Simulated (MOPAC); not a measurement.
# CH5ClGeS (SMILES C[S][GeH2][Cl]): MNDO

What is the adiabatic ionisation energy of CH5ClGeS at MNDO? 

The results are computed with MOPAC 23.2.5.

2 further runs of the same task are left out: 1 that didn't finish, 1 set aside as unsound or not needed.

## Step 1: The molecule

CH5ClGeS has 9 atoms, charge 0, and is taken as a singlet. SMILES: `C[S][GeH2][Cl]`. All atoms were displaced at random from a relaxed shape. The run starts from this shape.

Bond lengths: C1–S2 1.823 Å, S2–Ge3 2.203 Å, Ge3–Cl4 2.152 Å, C1–H5 1.103 Å, C1–H6 1.091 Å, C1–H7 1.093 Å, Ge3–H8 1.542 Å, Ge3–H9 1.519 Å. Some angles: C1–S2–Ge3 98.3°, S2–Ge3–Cl4 109.3°, S2–C1–H5 111.1°, S2–C1–H6 112.1°, S2–C1–H7 107.2°, S2–Ge3–H8 107.6°, S2–Ge3–H9 112.4°, Cl4–Ge3–H8 108.0°, Cl4–Ge3–H9 105.2°, H5–C1–H6 109.9°.

## Step 2: A structure relaxation at MNDO

mol.mop

```
CYCLES=300 PRECISE GNORM=0.01 EF MULLIK DISP CHARGE=0 MNDO AUX(PRECISION=9) THREADS=1
CH5ClGeS charge 0

C -0.045155 1 1.249114 1 -0.911485 1
S 1.328644 1 0.128102 1 -0.490023 1
Ge 0.266731 1 -1.146573 1 0.958789 1
Cl -1.327130 1 -2.186752 1 -0.044922 1
H -0.878048 1 0.698306 1 -1.379208 1
H -0.406434 1 1.800607 1 -0.042096 1
H 0.333402 1 1.962151 1 -1.648327 1
H 1.269095 1 -2.198155 1 1.476305 1
H -0.411818 1 -0.339995 1 2.052610 1
```

Run with:

```sh
$ mopac mol.mop
```

mol.out:

```text
MOPAC v23.2.5
MNDO CALCULATION RESULTS

 *  MNDO       - The MNDO Hamiltonian to be used
 *
 *
 *
 *                 CHARGE ON SYSTEM = 0
 *
 *
 *
 *  PRECISE    - TIGHTER CRITERIA TO BE USED
 *  EF         - USE EF ROUTINE FOR MINIMUM SEARCH
 *  THREADS=1  - MULTI-THREADING NOT USED
 *  CYCLES=    - DO A MAXIMUM OF 300 STEPS
 *  GNORM      - EXIT WHEN GRADIENT NORM DROPS BELOW 0.010
 *  AUX        - OUTPUT AUXILIARY INFORMATION
 *  DISP       - PRINT DISPERSION AND HYDROGEN BOND ENERGIES
 *  MULLIK     - THE MULLIKEN ANALYSIS TO BE PERFORMED
CYCLES=300 PRECISE GNORM=0.01 EF MULLIK DISP CHARGE=0 MNDO AUX(PRECISION=9) THREADS=1
 CH5ClGeS charge 0

   ATOM   CHEMICAL          X               Y               Z
  NUMBER   SYMBOL      (ANGSTROMS)     (ANGSTROMS)     (ANGSTROMS)

     1       C         -0.04515500  *   1.24911400  *  -0.91148500  *
     2       S          1.32864400  *   0.12810200  *  -0.49002300  *
     3      Ge          0.26673100  *  -1.14657300  *   0.95878900  *
     4      Cl         -1.32713000  *  -2.18675200  *  -0.04492200  *
     5       H         -0.87804800  *   0.69830600  *  -1.37920800  *
     6       H         -0.40643400  *   1.80060700  *  -0.04209600  *
     7       H          0.33340200  *   1.96215100  *  -1.64832700  *
     8       H          1.26909500  *  -2.19815500  *   1.47630500  *
     9       H         -0.41181800  *  -0.33999500  *   2.05261000  *

          CARTESIAN COORDINATES

    NO.       ATOM           X           Y           Z

     1         C         -0.0452      1.2491     -0.9115
     2         S          1.3286      0.1281     -0.4900
     3        Ge          0.2667     -1.1466      0.9588
     4        Cl         -1.3271     -2.1868     -0.0449
     5         H         -0.8780      0.6983     -1.3792
     6         H         -0.4064      1.8006     -0.0421
     7         H          0.3334      1.9622     -1.6483
     8         H          1.2691     -2.1982      1.4763
     9         H         -0.4118     -0.3400      2.0526

           Empirical Formula: C H5 S Ge Cl  =     9 atoms

      MOLECULAR POINT GROUP   :   C1

      RHF CALCULATION, NO. OF DOUBLY OCCUPIED LEVELS = 13

          Geometry optimization using EF

          DIAGONAL MATRIX USED AS START HESSIAN

 CYCLE:     1 TIME:   0.008 TIME LEFT:  2.00D  GRAD.:   120.029 HEAT: -26.76400
 CYCLE:     2 TIME:   0.008 TIME LEFT:  2.00D  GRAD.:   124.542 HEAT: -27.39443
 CYCLE:     3 TIME:   0.008 TIME LEFT:  2.00D  GRAD.:    57.877 HEAT: -33.05097
 CYCLE:     4 TIME:   0.000 TIME LEFT:  2.00D  GRAD.:    47.297 HEAT: -33.56817
 CYCLE:     5 TIME:   0.008 TIME LEFT:  2.00D  GRAD.:    48.895 HEAT: -33.77245
 CYCLE:     6 TIME:   0.000 TIME LEFT:  2.00D  GRAD.:    23.936 HEAT: -34.45478
 CYCLE:     7 TIME:   0.008 TIME LEFT:  2.00D  GRAD.:    19.294 HEAT: -34.61280
 CYCLE:     8 TIME:   0.000 TIME LEFT:  2.00D  GRAD.:    11.218 HEAT: -34.86845
 CYCLE:     9 TIME:   0.008 TIME LEFT:  2.00D  GRAD.:    10.946 HEAT: -35.12569
 CYCLE:    10 TIME:   0.000 TIME LEFT:  2.00D  GRAD.:    12.093 HEAT: -35.43661
[... 97 lines of further cycles ...]
 CYCLE:   108 TIME:   0.008 TIME LEFT:  2.00D  GRAD.:     0.012 HEAT: -36.84377
 CYCLE:   109 TIME:   0.008 TIME LEFT:  2.00D  GRAD.:     0.030 HEAT: -36.84377
 CYCLE:   110 TIME:   0.000 TIME LEFT:  2.00D  GRAD.:     0.018 HEAT: -36.84377
 CYCLE:   111 TIME:   0.008 TIME LEFT:  2.00D  GRAD.:     0.013 HEAT: -36.84377
 CYCLE:   112 TIME:   0.000 TIME LEFT:  2.00D  GRAD.:     0.011 HEAT: -36.84377
 CYCLE:   113 TIME:   0.008 TIME LEFT:  2.00D  GRAD.:     0.013 HEAT: -36.84377
 CYCLE:   114 TIME:   0.000 TIME LEFT:  2.00D  GRAD.:     0.012 HEAT: -36.84377
 CYCLE:   115 TIME:   0.000 TIME LEFT:  2.00D  GRAD.:     0.013 HEAT: -36.84377
 CYCLE:   116 TIME:   0.008 TIME LEFT:  2.00D  GRAD.:     0.016 HEAT: -36.84377
 CYCLE:   117 TIME:   0.000 TIME LEFT:  2.00D  GRAD.:     0.009 HEAT: -36.84377

     GRADIENT =  0.00919 IS LESS THAN CUTOFF =  0.01000

 -------------------------------------------------------------------------------
 CYCLES=300 PRECISE GNORM=0.01 EF MULLIK DISP CHARGE=0 MNDO AUX(PRECISION=9) THREADS=1
 CH5ClGeS charge 0

     GEOMETRY OPTIMISED USING EIGENVECTOR FOLLOWING (EF).
     SCF FIELD WAS ACHIEVED

                              MNDO CALCULATION

          FINAL HEAT OF FORMATION =        -36.84377 KCAL/MOL =    -154.15433 KJ/MOL

          TOTAL ENERGY            =     -19918.16879 KCAL/MOL = ELECTRONIC ENERGY + CORE-CORE REPULSION
          ENERGY OF ATOMS         =      19881.32502 KCAL/MOL
                              SUM =        -36.84377 KCAL/MOL
          DISPERSION ENERGY       =          0.00000 KCAL/MOL
                              SUM =        -36.84377 KCAL/MOL = FINAL HEAT OF FORMATION

          TOTAL ENERGY            =       -863.73355 EV
          ELECTRONIC ENERGY       =      -2240.83419 EV
          CORE-CORE REPULSION     =       1377.10064 EV
          COSMO AREA              =        139.15 SQUARE ANGSTROMS
          COSMO VOLUME            =        133.65 CUBIC ANGSTROMS

          GRADIENT NORM           =          0.00919          =       0.00306 PER ATOM
          IONIZATION POTENTIAL    =         10.193144 EV
          HOMO LUMO ENERGIES (EV) =        -10.193 -0.725
          NO. OF FILLED LEVELS    =         13
          MOLECULAR WEIGHT        =        157.1535         POINT GROUP:  C1

          MOLECULAR DIMENSIONS (Angstroms)

            Atom       Atom       Distance
            H     8    H     7     5.29975
           Cl     4    S     2     3.02574
            H     9    S     2     2.17888

          SCF CALCULATIONS        =        120

          WALL-CLOCK TIME         =      0.437 SECONDS
          COMPUTATION TIME        =      0.284 SECONDS

   ATOM   CHEMICAL          X               Y               Z
  NUMBER   SYMBOL      (ANGSTROMS)     (ANGSTROMS)     (ANGSTROMS)

     1       C          0.06435333  *   1.38360019  *  -1.06259319  *
     2       S          1.14168140  *   0.22111926  *  -0.41955693  *
     3      Ge          0.31112235  *  -1.22479049  *   1.00540011  *
     4      Cl         -1.39085450  *  -2.29212238  *   0.01232734  *
     5       H         -0.72958990  *   0.91172399  *  -1.67330555  *
     6       H         -0.41699469  *   1.97928137  *  -0.26196155  *
     7       H          0.64639314  *   2.06810544  *  -1.70904320  *
     8       H          1.35801667  *  -2.21704781  *   1.32714537  *
     9       H         -0.27399234  *  -0.51928459  *   2.16555937  *

                             CARTESIAN COORDINATES

   1    C        0.064353329     1.383600192    -1.062593193
   2    S        1.141681399     0.221119259    -0.419556932
   3   Ge        0.311122350    -1.224790495     1.005400110
   4   Cl       -1.390854500    -2.292122383     0.012327344
   5    H       -0.729589902     0.911723993    -1.673305551
   6    H       -0.416994686     1.979281370    -0.261961553
   7    H        0.646393140     2.068105442    -1.709043201
   8    H        1.358016672    -2.217047809     1.327145369
   9    H       -0.273992342    -0.519284591     2.165559371

           Empirical Formula: C H5 S Ge Cl  =     9 atoms

      MOLECULAR POINT GROUP   :   C1

                  EIGENVALUES
 -31.95482 -24.42399 -20.85395 -16.92090 -15.02538 -14.97989 -14.24266 -13.91244
 -13.60141 -12.71986 -12.47313 -10.84777 -10.19314  -0.72544  -0.24234   0.80187
   1.09643   2.44483   3.58562   3.69117   5.06211

              NET ATOMIC CHARGES AND DIPOLE CONTRIBUTIONS

  ATOM NO.   TYPE          CHARGE      No. of ELECS.   s-Pop       p-Pop
    1          C           0.031741        3.9683     1.23289     2.73536
    2          S          -0.452061        6.4521     1.80816     4.64390
    3         Ge           1.604547        2.3955     0.89616     1.49930
    4         Cl          -0.531985        7.5320     1.98724     5.54475
    5          H           0.005397        0.9946     0.99460
    6          H          -0.006686        1.0067     1.00669
    7          H           0.032558        0.9674     0.96744
    8          H          -0.332079        1.3321     1.33208
    9          H          -0.351433        1.3514     1.35143
 DIPOLE           X         Y         Z       TOTAL
 POINT-CHG.     1.875     0.845     2.392     3.154
 HYBRID        -1.442     0.348    -0.056     1.485
 SUM            0.432     1.193     2.335     2.658

          ATOMIC ORBITAL ELECTRON POPULATIONS

     Atom    s        px        py        pz
    1  C   1.23289   0.90359   0.90446   0.92732
    2  S   1.80816   1.48295   1.46593   1.69502
    3 Ge   0.89616   0.47671   0.51747   0.50511
    4 Cl   1.98724   1.74369   1.89344   1.90762
    5  H   0.99460
    6  H   1.00669
    7  H   0.96744
    8  H   1.33208
    9  H   1.35143

           MULLIKEN POPULATION ANALYSIS

        MULLIKEN POPULATIONS AND CHARGES

      NO.  ATOM   POPULATION      CHARGE
        1    C     4.066285     -0.066285
        2    S     6.534704     -0.534704
        3   Ge     2.112685      1.887315
        4   Cl     7.582158     -0.582158
        5    H     0.962439      0.037561
        6    H     0.977366      0.022634
        7    H     0.931452      0.068548
        8    H     1.405294     -0.405294
        9    H     1.427617     -0.427617

          Chemical-Potential Equalization

          Energy                    =                  NaN   kcal/mol
          Pot(1)                    =                  NaN   eV
          Dipole correction(1)      =                  NaN   au

 *                    *
 * JOB ENDED NORMALLY *
 *                    *

 TOTAL JOB TIME:             0.45 SECONDS

 == MOPAC DONE ==
```

Wall time 0.46 s (1 thread of Arm Neoverse N1, shared host).

The path in brief:

```tsv
step	energy from the first frame kept (eV)	largest force (eV/Å)
0	0.0000	3.2550
5	-0.3335	0.6629
10	-0.3936	0.2112
15	-0.4314	0.0975
20	-0.4358	0.0462
25	-0.4362	0.0198
30	-0.4364	0.0126
35	-0.4368	0.0203
40	-0.4370	0.0030
45	-0.4370	0.0014
50	-0.4370	0.0043
55	-0.4371	0.0044
60	-0.4371	0.0043
65	-0.4371	0.0028
70	-0.4371	0.0003
75	-0.4371	0.0003
80	-0.4371	0.0003
85	-0.4371	0.0003
90	-0.4371	0.0003
95	-0.4371	0.0192
100	-0.4371	0.0004
105	-0.4371	0.0007
110	-0.4371	0.0003
115	-0.4371	0.0004
116	-0.4371	0.0002
```

After the run. Bond lengths: C1–S2 1.710 Å, S2–Ge3 2.193 Å, Ge3–Cl4 2.241 Å, C1–H5 1.107 Å, C1–H6 1.108 Å, C1–H7 1.107 Å, Ge3–H8 1.478 Å, Ge3–H9 1.479 Å. Some angles: C1–S2–Ge3 117.0°, S2–Ge3–Cl4 108.3°, S2–C1–H5 111.7°, S2–C1–H6 111.6°, S2–C1–H7 108.0°, S2–Ge3–H8 108.4°, S2–Ge3–H9 110.2°, Cl4–Ge3–H8 108.3°, Cl4–Ge3–H9 105.9°, H5–C1–H6 108.4°.

[end of part 1 of 2]
